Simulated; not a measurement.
# GaH2O2F (SMILES [OH][Ga]([OH])[F]) at B3LYP/6-31G(d) (spherical functions)

What is the vertical singlet–triplet gap of GaH2O2F at B3LYP/6-31G* (spherical functions)? 

The results are computed with an electronic-structure code.

62 further runs of the same task are left out: 62 set aside as unsound or not needed.

### Step 1. Starting point

GaH2O2F has 6 atoms, charge 0, and is taken as a singlet. SMILES: `[OH][Ga]([OH])[F]`. Geometry: relaxed at PBE0-D4/def2-TZVP. This is one conformer, not always the lowest.

Bond lengths: O1–Ga2 1.769 Å, Ga2–O3 1.762 Å, Ga2–F4 1.743 Å, O1–H5 0.960 Å, O3–H6 0.960 Å. Angles: O1–Ga2–O3 123.2°, O1–Ga2–F4 118.9°, O3–Ga2–F4 117.8°, Ga2–O1–H5 113.2°, Ga2–O3–H6 112.9°.

### Step 2. The energy at B3LYP/6-31G(d) (spherical functions)

The input, in.yaml:

```yaml
crystal:
  periodic: [false, false, false]
  atoms:
    - {symbol: O, position_ang: [-0.297200, 1.351000, -0.574800]}
    - {symbol: Ga, position_ang: [-0.068200, -0.342400, -0.117600]}
    - {symbol: O, position_ang: [0.794400, -0.842300, 1.335300]}
    - {symbol: F, position_ang: [-0.722600, -1.588800, -1.144800]}
    - {symbol: H, position_ang: [-0.788800, 1.459000, -1.392800]}
    - {symbol: H, position_ang: [1.124200, -0.100400, 1.848500]}
basis:
  gaussian: {orbitals: 6-31G_st_-spherical.json}
total_charge: 0
hamiltonian: {xc: {name: B3LYP}}
accuracy: high
output: {orbitals: {seedname: orbitals}}
```

The basis set 6-31G* is read from a file made from the Basis Set Exchange's data (not shown).

The run is started by

```
$ dft run in.yaml --threads 1 --pin off --max-ram 3480MiB --events-out events.jsonl --progress --plain --runs-dir runs
```

The log of the run:

```text
Warning: RAYON_NUM_THREADS=1 ignored (pool sized by the plan → 1); use --threads N
Functional definition: B3LYP
  name "B3LYP"
  parameter a0 = 0.2
  parameter ax = 0.72
  parameter ac = 0.81
  exchange = (1 - a0 - ax)*slater_x + ax*b88_x + a0*exact_x
  correlation = (1 - ac)*vwn_rpa_c + ac*lyp_c
1622 factors; integrals over basis functions are off by at most 4.1e-9 eV
mean field evaluation 1: about -59205.6789 eV, gradient 8.2e1 eV
mean field evaluation 2: about -59175.4786 eV, gradient 1.5e2 eV
mean field evaluation 4: about -59216.8163 eV, gradient 9.8e0 eV
mean field evaluation 8: about -59217.0579 eV, gradient 5.7e-1 eV
mean field evaluation 16: about -59217.0583 eV, gradient 2.0e-5 eV
mean field -59217.05825304 eV, -2176.1867520354 hartree, gradient 9.3e-8 eV, S^2 0.000000; 0 other end points of the search recorded, 0 dependent functions left out
reference -59217.05829196 eV, -2176.1867534657 hartree; 29, 29 occupied and 49, 49 virtual orbitals, 1622 factors
Total energy: -59217.05829196 eV, -2176.1867534657 hartree
```

Wall time 7.2 s (1 thread of Arm Neoverse V2, shared host); peak memory 0.25 GiB.

### Step 3. The triplet, same level

The input, molecule.yaml:

```yaml
crystal:
  periodic: [false, false, false]
  atoms:
    - {symbol: O, position_ang: [-0.297200, 1.351000, -0.574800]}
    - {symbol: Ga, position_ang: [-0.068200, -0.342400, -0.117600]}
    - {symbol: O, position_ang: [0.794400, -0.842300, 1.335300]}
    - {symbol: F, position_ang: [-0.722600, -1.588800, -1.144800]}
    - {symbol: H, position_ang: [-0.788800, 1.459000, -1.392800]}
    - {symbol: H, position_ang: [1.124200, -0.100400, 1.848500]}
basis:
  gaussian:
    orbitals: 6-31G_st_-spherical.json
magnetization:
  spin_polarized: true
  initial_magnetization: 2
hamiltonian:
  xc: {name: B3LYP}
accuracy: high
output:
  orbitals: {seedname: orbitals}
```

The basis set 6-31G* is read from a file made from the Basis Set Exchange's data (not shown).

The run is started by

```
$ dft run molecule.yaml --threads 1 --pin off --max-ram 3480MiB --events-out events.jsonl --progress --plain --runs-dir runs
```

The log of the run:

```text
Warning: RAYON_NUM_THREADS=1 ignored (pool sized by the plan → 1); use --threads N
Functional definition: B3LYP
  name "B3LYP"
  parameter a0 = 0.2
  parameter ax = 0.72
  parameter ac = 0.81
  exchange = (1 - a0 - ax)*slater_x + ax*b88_x + a0*exact_x
  correlation = (1 - ac)*vwn_rpa_c + ac*lyp_c
1622 factors; integrals over basis functions are off by at most 4.1e-9 eV
mean field evaluation 1: about -59204.5616 eV, gradient 4.5e1 eV
mean field evaluation 2: about -59184.8790 eV, gradient 8.8e1 eV
mean field evaluation 4: about -59208.7652 eV, gradient 2.3e1 eV
mean field evaluation 8: about -59211.4600 eV, gradient 6.3e-1 eV
mean field evaluation 16: about -59211.4627 eV, gradient 1.0e-2 eV
mean field evaluation 32: about -59211.4627 eV, gradient 2.6e-6 eV
mean field -59211.46265737 eV, -2175.9811176875 hartree, gradient 9.5e-8 eV, S^2 2.013431; 7 other end points of the search recorded, 0 dependent functions left out
reference -59211.46269503 eV, -2175.9811190715 hartree; 30, 28 occupied and 48, 50 virtual orbitals, 1622 factors
Total energy: -59211.46269503 eV, -2175.9811190715 hartree
```

It took 22 s on 1 thread of Arm Neoverse V2, shared host; peak memory 0.37 GiB.

### Step 4. Summary of results

Level: B3LYP/6-31G* (spherical functions).

```
                                        quantity           value
                           singlet: total energy  -2176.18675 Eh
                            singlet: HOMO energy        -8.70 eV
                            singlet: LUMO energy        -1.63 eV
                          singlet: HOMO–LUMO gap         7.08 eV
                           triplet: total energy  -2175.98112 Eh
     triplet: HOMO energy (highest over α and β)        -3.56 eV
                                   triplet: ⟨S²⟩           2.013
vertical energy of the triplet above the singlet        5.596 eV
```

What this shows: At this shape the triplet lies 5.60 eV (129 kcal/mol) above the singlet.
